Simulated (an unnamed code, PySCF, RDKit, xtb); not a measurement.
# C2H4NaO−: from the formula to a structure, part 2 of 2

Task: start from the formula C2H4NaO− (charge -1), draw up candidate structures, narrow them down in stages, and characterise the one that lies lowest at 298.15 K.

xtb, the unnamed code and PySCF; isolated molecules. The steps go on from the part before.

## (11) c820a at MP2/def2-TZVPPD

Contents of input.yaml:

```yaml
crystal:
  periodic: [false, false, false]
  atoms:
    - {symbol: C, position_ang: [-0.129573, 1.493448, 1.237897]}
    - {symbol: C, position_ang: [0.164290, 1.106065, -0.040966]}
    - {symbol: Na, position_ang: [-0.382100, -0.553592, 3.914845]}
    - {symbol: O, position_ang: [-0.235867, 0.772103, 2.298687]}
    - {symbol: H, position_ang: [-0.540896, -1.757590, 5.521008]}
    - {symbol: H, position_ang: [-0.298929, 2.591509, 1.368906]}
    - {symbol: H, position_ang: [0.217447, 1.850887, -0.837618]}
    - {symbol: H, position_ang: [0.349844, 0.057342, -0.290014]}
basis:
  gaussian: {orbitals: def2-TZVPPD.json}
total_charge: -1
correlation: {method: mp2, frozen_orbitals: {C: 1, Na: 1, H: 0, O: 1}}
```

The basis set def2-TZVPPD is read from a file made from the Basis Set Exchange's data (not shown).

Launch:

```console
dft run input.yaml --threads 2 --pin off --max-ram 4350MiB --events-out events.jsonl --progress --plain --runs-dir runs
```

The log of the run, shortened:

```text
Warning: RAYON_NUM_THREADS=2 ignored (pool sized by the plan → 2); use --threads N
Functional definition: HF
  name "HF"
[...]
1370 factors; integrals over basis functions are off by at most 9.2e-4 eV
[...]
mean field -8566.97996416 eV, -314.8307067753 hartree, gradient 2.1e-6 eV, S^2 0.000000; 0 other end points of the search recorded, 0 dependent functions left out
4 core orbitals not correlated: weight in the atoms' cores, before any rotation towards them, 1.000 or more for the frozen orbitals, at most 0.000 for the correlated occupied ones
reference -8566.97996416 eV, -314.8307067753 hartree; 14, 14 occupied and 199, 199 virtual orbitals, 1370 factors
second order -21.08038136 eV of doubles, -0.00000000 eV of singles
Total energy: -8588.06034552 eV, -315.6053965015 hartree
```

Wall time 3.6 s (2 threads of Arm Neoverse V2, shared host).

## (12) c962a at CCSD(T)/def2-SVPD

Contents of input.yaml:

```yaml
crystal:
  periodic: [false, false, false]
  atoms:
    - symbol: C
      position_ang: [0.838027, 0.749610, 2.862948]
    - symbol: C
      position_ang: [-0.095199, 0.701031, 1.641116]
    - symbol: Na
      position_ang: [-1.581872, 0.314769, -0.194441]
    - symbol: O
      position_ang: [-0.242019, 1.793048, 1.051699]
    - symbol: H
      position_ang: [0.281055, 0.397566, 3.748265]
    - symbol: H
      position_ang: [1.660885, 0.030729, 2.707405]
    - symbol: H
      position_ang: [1.246742, 1.764923, 3.046323]
    - symbol: H
      position_ang: [-2.852004, -0.152406, -1.713187]
basis:
  gaussian: {orbitals: def2-SVPD}
total_charge: -1
correlation: {method: ccsd_t, frozen_orbitals: {C: 1, Na: 1, H: 0, O: 1}}
```

Launch:

```console
dft run input.yaml --threads 2 --pin off --max-ram 4350MiB --events-out events.jsonl --progress --plain --runs-dir runs
```

The log of the run, shortened:

```text
Warning: RAYON_NUM_THREADS=2 ignored (pool sized by the plan → 2); use --threads N
[... 2 set-up lines as earlier in the session ...]
[...]
1102 factors; integrals over basis functions are off by at most 9.8e-4 eV
[...]
mean field -8559.64754905 eV, -314.5612454903 hartree, gradient 1.9e-6 eV, S^2 0.000000; 0 other end points of the search recorded, 0 dependent functions left out
4 core orbitals not correlated: weight in the atoms' cores, before any rotation towards them, 1.000 or more for the frozen orbitals, at most 0.000 for the correlated occupied ones
reference -8559.64754905 eV, -314.5612454903 hartree; 14, 14 occupied and 95, 95 virtual orbitals, 1102 factors
second order -13.94623865 eV of doubles, -0.00000000 eV of singles
cycle   1  -14.24559129 eV  change   -3.0e-1 eV  update   1.2e-1
[...]
cycle  12  -14.86365858 eV  change   -1.4e-5 eV  update   1.4e-5
perturbative correction -0.54158861 eV, -0.0199030143 hartree
Total energy: -8575.05279624 eV, -315.1273778822 hartree
```

It took 13 s on 2 threads of Arm Neoverse V2, shared host; peak memory 0.61 GiB.

For c158 the log finds that unrestricted Hartree-Fock orbitals lie lower, a sign to watch the closed-shell reference there.

## (13) Putting it together

Energies in kcal/mol from c820a; G adds the thermal terms to the CCSD(T)/def2-SVPD + MP2/def2-TZVPPD - MP2/def2-SVPD energy.

```
label                SMILES     spin  B3LYP-D3(BJ)/def2-SVPD  HF/def2-SVPD  MP2/def2-SVPD  CCSD(T)/def2-SVPD + MP2/def2-TZVPPD - MP2/def2-SVPD     G  share at equilibrium     T1
c820a   [CH2][CH][O][NaH] ‡  singlet                     0.0           0.0            0.0                                                  0.0   0.0               100.0 %  0.015
c962a  [CH3][C]1[O][NaH]1 ‡  singlet                    28.4          25.6           28.7                                                 25.7  25.4               < 0.1 %  0.018
 c158    [CH3][C][O][NaH] ‡  singlet                    34.6          31.0           36.3                                                 32.1  30.2               < 0.1 %  0.019
```

‡ marks the bonded skeleton alone, with all bonds drawn single: no Lewis structure was assigned that passes a check against the bond lengths.

Lowest found: c820a, `[CH2][CH][O][NaH]` ‡, a singlet of point group Cs. Bond lengths: C1–C2 1.368 Å, C1–O4 1.287 Å, Na3–O4 2.095 Å, Na3–H5 2.014 Å, C1–H6 1.119 Å, C2–H7 1.092 Å, C2–H8 1.094 Å. Angles: C2–C1–O4 129.0°, C1–O4–Na3 174.8°, C1–C2–H7 120.0°, C1–C2–H8 121.4°, C2–C1–H6 114.8°, O4–C1–H6 116.2°, O4–Na3–H5 177.4°, H7–C2–H8 118.7°.

```xyz
8

C    -0.1296    1.4934    1.2379
C     0.1643    1.1061   -0.0410
Na   -0.3821   -0.5536    3.9148
O    -0.2359    0.7721    2.2987
H    -0.5409   -1.7576    5.5210
H    -0.2989    2.5915    1.3689
H     0.2174    1.8509   -0.8376
H     0.3498    0.0573   -0.2900
```

‡ marks the bonded skeleton alone, with all bonds drawn single: no Lewis structure was assigned that passes a check against the bond lengths.

## (14) Density, orbitals and dipole (PBE0/def2-TZVPD)

Contents of input.yaml:

```yaml
crystal:
  periodic: [false, false, false]
  atoms:
    - symbol: C
      position_ang: [-0.129573, 1.493448, 1.237897]
    - symbol: C
      position_ang: [0.164290, 1.106065, -0.040966]
    - symbol: Na
      position_ang: [-0.382100, -0.553592, 3.914845]
    - symbol: O
      position_ang: [-0.235867, 0.772103, 2.298687]
    - symbol: H
      position_ang: [-0.540896, -1.757590, 5.521008]
    - symbol: H
      position_ang: [-0.298929, 2.591509, 1.368906]
    - symbol: H
      position_ang: [0.217447, 1.850887, -0.837618]
    - symbol: H
      position_ang: [0.349844, 0.057342, -0.290014]
basis:
  gaussian:
    orbitals: def2-TZVPD
total_charge: -1
hamiltonian:
  xc: pbe0
output:
  forces: true
  orbitals: {seedname: orbitals}
```

Launch:

```console
dft run input.yaml --threads 2 --pin off --max-ram 4350MiB --events-out events.jsonl --progress --plain --runs-dir runs
```

The log of the run, shortened:

```text
Warning: RAYON_NUM_THREADS=2 ignored (pool sized by the plan → 2); use --threads N
Functional definition: PBE0
  name "PBE0"
[...]
1066 factors; their error is unknown
[...]
mean field -8596.90563905 eV, -315.9304550430 hartree, gradient 5.1e-5 eV, S^2 0.000000; 0 other end points of the search recorded, 0 dependent functions left out
[...]
reference -8596.90570381 eV, -315.9304574229 hartree; 18, 18 occupied and 167, 167 virtual orbitals, 1066 factors
[...]
Atom 3 at    -0.235867     0.772103     2.298687 Å, force     0.041777     0.290349    -0.427657 eV/Å
Atom 4 at    -0.540896    -1.757590     5.521008 Å, force    -0.003095    -0.020369     0.029452 eV/Å
Atom 5 at    -0.298929     2.591509     1.368906 Å, force     0.033560    -0.213528    -0.030422 eV/Å
Atom 6 at     0.217447     1.850887    -0.837618 Å, force    -0.015684    -0.166883     0.198728 eV/Å
Atom 7 at     0.349844     0.057342    -0.290014 Å, force    -0.042231     0.240047     0.054619 eV/Å
Dipole moment:     0.094767     0.817658    -1.030736 e Å
```

Wall time 4.2 s (2 threads of Arm Neoverse V2, shared host).

## (15) Frequencies after a tight-binding relaxation (GFN2-xTB)

Contents of start.xyz:

```xyz
8
c820a
C     -0.129573     1.493448     1.237897
C      0.164290     1.106065    -0.040966
Na    -0.382100    -0.553592     3.914845
O     -0.235867     0.772103     2.298687
H     -0.540896    -1.757590     5.521008
H     -0.298929     2.591509     1.368906
H      0.217447     1.850887    -0.837618
H      0.349844     0.057342    -0.290014
```

Launch:

```console
xtb start.xyz --gfn 2 --ohess tight --chrg -1
```

The log of the run, shortened:

```text
[...]
         ::                     SUMMARY                     ::
         :::::::::::::::::::::::::::::::::::::::::::::::::::::
         :: total energy             -10.810574481452 Eh    ::
         :: gradient norm              0.000042014674 Eh/a0 ::
         :: HOMO-LUMO gap              4.885000586349 eV    ::
         ::.................................................::
         :: SCC energy               -10.934400139088 Eh    ::
         :: -> isotropic ES            0.186855019920 Eh    ::
         :: -> anisotropic ES          0.008829478800 Eh    ::
         :: -> anisotropic XC          0.002166961185 Eh    ::
         :: -> dispersion             -0.005049767747 Eh    ::
         :: repulsion energy           0.123825657637 Eh    ::
         :: add. restraining           0.000000000000 Eh    ::
         :: total charge              -1.000000000000 e     ::
         :::::::::::::::::::::::::::::::::::::::::::::::::::::
[...]
          | TOTAL ENERGY              -10.810574481452 Eh   |
          | TOTAL ENTHALPY            -10.756699944430 Eh   |
          | TOTAL FREE ENERGY         -10.793357692811 Eh   |
          | GRADIENT NORM               0.000042172556 Eh/α |
[...]
```

## (16) Electronic excitations (TD-B3LYP/def2-SVPD)

An in-house driver calls PySCF's response routines at TD-B3LYP/def2-SVPD; it has no typed input.

The log of the run:

```text
coarse grid: 7368 points
cycle   1  E = -315.7795648138  dE =  1.533e-01  |g| = 8.763e-01  |ddm| = 3.527e+00
cycle   2  E = -314.0938203678  dE =  1.686e+00  |g| = 2.569e+00  |ddm| = 1.237e+01
cycle   3  E = -315.9259543386  dE = -1.832e+00  |g| = 3.630e-01  |ddm| = 1.205e+01
cycle   4  E = -315.9531930962  dE = -2.724e-02  |g| = 2.379e-01  |ddm| = 7.968e-01
cycle   5  E = -315.9677437163  dE = -1.455e-02  |g| = 3.217e-02  |ddm| = 2.766e-01
cycle   6  E = -315.9682180493  dE = -4.743e-04  |g| = 1.001e-02  |ddm| = 1.328e-01
cycle   7  E = -315.9682525682  dE = -3.452e-05  |g| = 3.636e-03  |ddm| = 2.310e-02
cycle   8  E = -315.9682556835  dE = -3.115e-06  |g| = 7.253e-04  |ddm| = 5.232e-03
final grid: 66432 points
cycle   9  E = -316.0137453156  dE = -1.779e-05  |g| = 4.501e-03  |ddm| = 6.687e-02
cycle  10  E = -316.0137299363  dE =  1.538e-05  |g| = 9.602e-03  |ddm| = 1.538e-02
cycle  11  E = -316.0137493834  dE = -1.945e-05  |g| = 6.145e-04  |ddm| = 1.049e-02
cycle  12  E = -316.0137494782  dE = -9.476e-08  |g| = 1.700e-04  |ddm| = 1.068e-03
cycle  13  E = -316.0137494860  dE = -7.794e-09  |g| = 2.834e-05  |ddm| = 2.729e-04
cycle  14  E = -316.0137494861  dE = -1.419e-10  |g| = 1.702e-05  |ddm| = 7.805e-05
converged SCF energy = -316.0137494861

Static polarisability (au): isotropic 81.867, principal 70.441 79.244 95.914

Singlet excitations
state   eV       nm        f      main configurations
  1   3.4861    355.7   0.12017   H-1->L 0.98
  2   3.5033    353.9   0.05748   H-1->L+1 0.37, H->L 0.36, H->L+2 0.26
  3   3.5123    353.0   0.07010   H-1->L+1 0.63, H->L 0.22, H->L+2 0.15
  4   3.5507    349.2   0.00172   H->L+2 0.58, H->L 0.41
  5   3.5742    346.9   0.00444   H->L+1 0.99
  6   3.7748    328.5   0.09698   H-1->L+2 0.88, H-1->L+3 0.11
  7   4.1133    301.4   0.00729   H->L+3 0.97
  8   4.4644    277.7   0.00795   H-1->L+3 0.80, H-1->L+2 0.10

Triplet excitations (Tamm-Dancoff, eV): 3.2323 3.4162 3.4289
```

The roots found:

```
excited state  energy (eV)  strength
            1        3.486    0.1202
            2        3.503    0.0575
            3        3.512    0.0701
            4        3.551    0.0017
            5        3.574    0.0044
            6        3.775    0.0970
            7        4.113    0.0073
            8        4.464    0.0080
```

## (17) NMR shieldings (GIAO PBE0/pcSseg-1)

An in-house driver calls PySCF's response routines at GIAO PBE0/pcSseg-1; it has no typed input.

The log of the run:

```text
coarse grid: 7368 points
cycle   1  E = -315.6416241036  dE =  1.617e-01  |g| = 8.609e-01  |ddm| = 2.257e+00
cycle   2  E = -315.1133182454  dE =  5.283e-01  |g| = 1.795e+00  |ddm| = 3.249e+00
cycle   3  E = -315.7898420391  dE = -6.765e-01  |g| = 2.664e-01  |ddm| = 2.717e+00
cycle   4  E = -315.8063213908  dE = -1.648e-02  |g| = 1.145e-01  |ddm| = 3.280e-01
cycle   5  E = -315.8093892948  dE = -3.068e-03  |g| = 2.747e-02  |ddm| = 9.349e-02
cycle   6  E = -315.8096014155  dE = -2.121e-04  |g| = 7.919e-03  |ddm| = 2.984e-02
cycle   7  E = -315.8096176710  dE = -1.626e-05  |g| = 1.189e-03  |ddm| = 8.873e-03
cycle   8  E = -315.8096182525  dE = -5.815e-07  |g| = 2.115e-04  |ddm| = 2.270e-03
final grid: 66432 points
cycle   9  E = -315.8450088707  dE = -5.594e-06  |g| = 1.041e-02  |ddm| = 1.427e-02
cycle  10  E = -315.8449565651  dE =  5.231e-05  |g| = 1.934e-02  |ddm| = 2.038e-02
cycle  11  E = -315.8450278396  dE = -7.127e-05  |g| = 1.669e-03  |ddm| = 1.584e-02
cycle  12  E = -315.8450284353  dE = -5.957e-07  |g| = 3.051e-04  |ddm| = 1.640e-03
cycle  13  E = -315.8450284540  dE = -1.868e-08  |g| = 8.568e-05  |ddm| = 2.263e-04
cycle  14  E = -315.8450284557  dE = -1.695e-09  |g| = 2.711e-05  |ddm| = 8.546e-05
cycle  15  E = -315.8450284559  dE = -1.805e-10  |g| = 5.491e-06  |ddm| = 2.290e-05
converged SCF energy = -315.8450284559

GIAO shielding tensors (ppm)
atom      isotropic    diamagn.    paramagn.     s11        s22        s33       span
  0 C       14.348     244.334    -229.986    -98.724     45.398     96.370    195.094
  1 C      115.572     257.138    -141.566     27.599    143.384    175.734    148.135
  2 Na     534.015     631.280     -97.265    487.186    488.989    625.870    138.684
  3 O      101.436     399.731    -298.294    -40.160     23.272    321.197    361.357
  4 H       26.241      26.343      -0.102     24.563     24.719     29.440      4.877
  5 H       23.842      27.458      -3.616     20.686     24.389     26.449      5.763
  6 H       29.169      31.996      -2.827     26.914     28.117     32.475      5.561
  7 H       28.408      33.393      -4.985     25.637     27.082     32.504      6.868
```

Isotropic shieldings (absolute, not shifts):

```
atoms  shielding (ppm)
   C1             14.3
   C2            115.6
  Na3            534.0
   O4            101.4
   H5            26.24
   H6            23.84
   H7            29.17
   H8            28.41
```

## (18) One electron fewer at the same geometry (PBE0/def2-TZVPD)

input.yaml: that of step 14 with these lines changed.

```diff
@@ -20,9 +20,4 @@
 basis:
-  gaussian:
-    orbitals: def2-TZVPD
-total_charge: -1
-hamiltonian:
-  xc: pbe0
-output:
-  forces: true
-  orbitals: {seedname: orbitals}
+  gaussian: {orbitals: def2-TZVPD}
+magnetization: {spin_polarized: true, initial_magnetization: 1}
+hamiltonian: {xc: pbe0}
```

Launch:

```console
dft run input.yaml --threads 2 --pin off --max-ram 4350MiB --events-out events.jsonl --progress --plain --runs-dir runs
```

The log of the run, shortened:

```text
Warning: RAYON_NUM_THREADS=2 ignored (pool sized by the plan → 2); use --threads N
[... 2 set-up lines as earlier in the session ...]
[...]
1066 factors; their error is unknown
[...]
mean field -8594.08061038 eV, -315.8266371543 hartree, gradient 1.0e-5 eV, S^2 0.771883; 3 other end points of the search recorded, 0 dependent functions left out
reference -8594.08066036 eV, -315.8266389912 hartree; 18, 17 occupied and 167, 168 virtual orbitals, 1066 factors
Total energy: -8594.08066036 eV, -315.8266389912 hartree
```

It took 13 s on 2 threads of Arm Neoverse V2, shared host.

Difference from the parent: 2.83 eV.

## (19) The triplet at the same geometry (PBE0/def2-TZVPD)

input.yaml: that of step 18 with these lines changed.

```diff
@@ -20,4 +20,9 @@
 basis:
-  gaussian: {orbitals: def2-TZVPD}
-magnetization: {spin_polarized: true, initial_magnetization: 1}
-hamiltonian: {xc: pbe0}
+  gaussian:
+    orbitals: def2-TZVPD
+total_charge: -1
+magnetization:
+  spin_polarized: true
+  initial_magnetization: 2
+hamiltonian:
+  xc: {name: PBE0}
```

Launch:

```console
dft run input.yaml --threads 2 --pin off --max-ram 4350MiB --events-out events.jsonl --progress --plain --runs-dir runs
```

The log of the run, shortened:

```text
Warning: RAYON_NUM_THREADS=2 ignored (pool sized by the plan → 2); use --threads N
[... 2 set-up lines as earlier in the session ...]
[...]
1066 factors; their error is unknown
[...]
mean field -8593.69331368 eV, -315.8124042633 hartree, gradient 1.6e-5 eV, S^2 2.000089; 9 other end points of the search recorded, 0 dependent functions left out
reference -8593.69336795 eV, -315.8124062574 hartree; 19, 17 occupied and 166, 168 virtual orbitals, 1066 factors
Total energy: -8593.69336795 eV, -315.8124062574 hartree
```

It took 47 s on 2 threads of Arm Neoverse V2, shared host; peak memory 0.69 GiB.

It lies 3.21 eV above the singlet.

## (20) Stability of the closed-shell solution (PBE0/def2-SVP)

start.xyz: that of step 15 with these lines changed.

```diff
@@ -1,3 +1,3 @@
 8
-c820a
+
 C     -0.129573     1.493448     1.237897
```

Contents of job.py:

```python
from pyscf import gto, dft

mol = gto.M(
    atom='start.xyz',
    verbose=3,
    max_memory=3100,
    basis='def2-svp',
    spin=0,
    charge=-1,
)

calc0 = dft.RKS(mol, xc='pbe0')
calc0 = calc0.density_fit(auxbasis='def2-universal-jkfit')
calc0.grids.level = 3
calc0.max_cycle = 100
calc0.kernel()
if not calc0.converged:
    calc0 = calc0.newton().run(calc0.mo_coeff, calc0.mo_occ)

e_final = calc0.e_tot
print(f'total energy: {e_final:.8f} hartree')
mo_i, mo_e, stable_i, stable_e = calc0.stability(internal=True, external=True, return_status=True)
print('stable: internal', stable_i, 'external', stable_e)
```

Launch:

```console
OMP_NUM_THREADS=2 python job.py
```

The log of the run:

```text
converged SCF energy = -315.69075425207
total energy: -315.69075425 hartree
<class 'pyscf.df.df_jk.DFRKS'> wavefunction is stable in the internal stability analysis
<class 'pyscf.df.df_jk.DFRKS'> wavefunction is stable in the real -> complex stability analysis
<class 'pyscf.df.df_jk.DFRKS'> wavefunction is stable in the RHF/RKS -> UHF/UKS stability analysis
stable: internal True external True
```

## (21) Summary of results

What follows sums up all 2 parts.

| quantity | value |
| --- | --- |
| lowest structure found | [CH2][CH][O][NaH] ‡, singlet, Cs |
| next finalist | [CH3][C]1[O][NaH]1 ‡, singlet, 25.4 kcal/mol higher in G |
| share at equilibrium, among the finalists | 100.0 % |
| funnel | 51 starts, 32 minima at GFN2-xTB, 8 screening runs, 1 rescued, 3 relaxed, 3 ranked |
| harmonic wavenumbers, lowest and highest (B3LYP-D3(BJ)/def2-SVPD) | 42 and 3199 cm⁻¹ |
| rotational constants, same geometry | 1.364, 0.0796, 0.07521 cm⁻¹ |
| HOMO energy (PBE0/def2-TZVPD) | -1.24 eV |
| LUMO energy (PBE0/def2-TZVPD) | 2.54 eV |
| HOMO–LUMO gap (to an unbound level, set by the basis) (PBE0/def2-TZVPD) | 3.78 eV |
| lowest excitation (TD-B3LYP/def2-SVPD) | 3.49 eV (f = 0.120) |
| lowest triplet excitation, same level, Tamm-Dancoff | 3.23 eV |
| vertical detachment energy | 2.83 eV |
| vertical triplet less singlet | +3.21 eV |

What this shows: The lowest structure found is `[CH2][CH][O][NaH]` ‡. The margin of 25.4 kcal/mol over the next finalist is beyond the usual error of the last level; it says nothing of structures that weren't ranked. B3LYP-D3(BJ)/def2-SVPD, HF/def2-SVPD and MP2/def2-SVPD already put its bonding pattern lowest among the structures in one piece. In an anion, excitations above the detachment energy lie in the continuum and hang on the basis, so they needn't be bound states. Lowest found is not proven lowest: the search is finite, and each finalist counts with one conformer. Patterns outside the rules of the enumeration were met only by chance.

‡ marks the bonded skeleton alone, with all bonds drawn single: no Lewis structure was assigned that passes a check against the bond lengths.
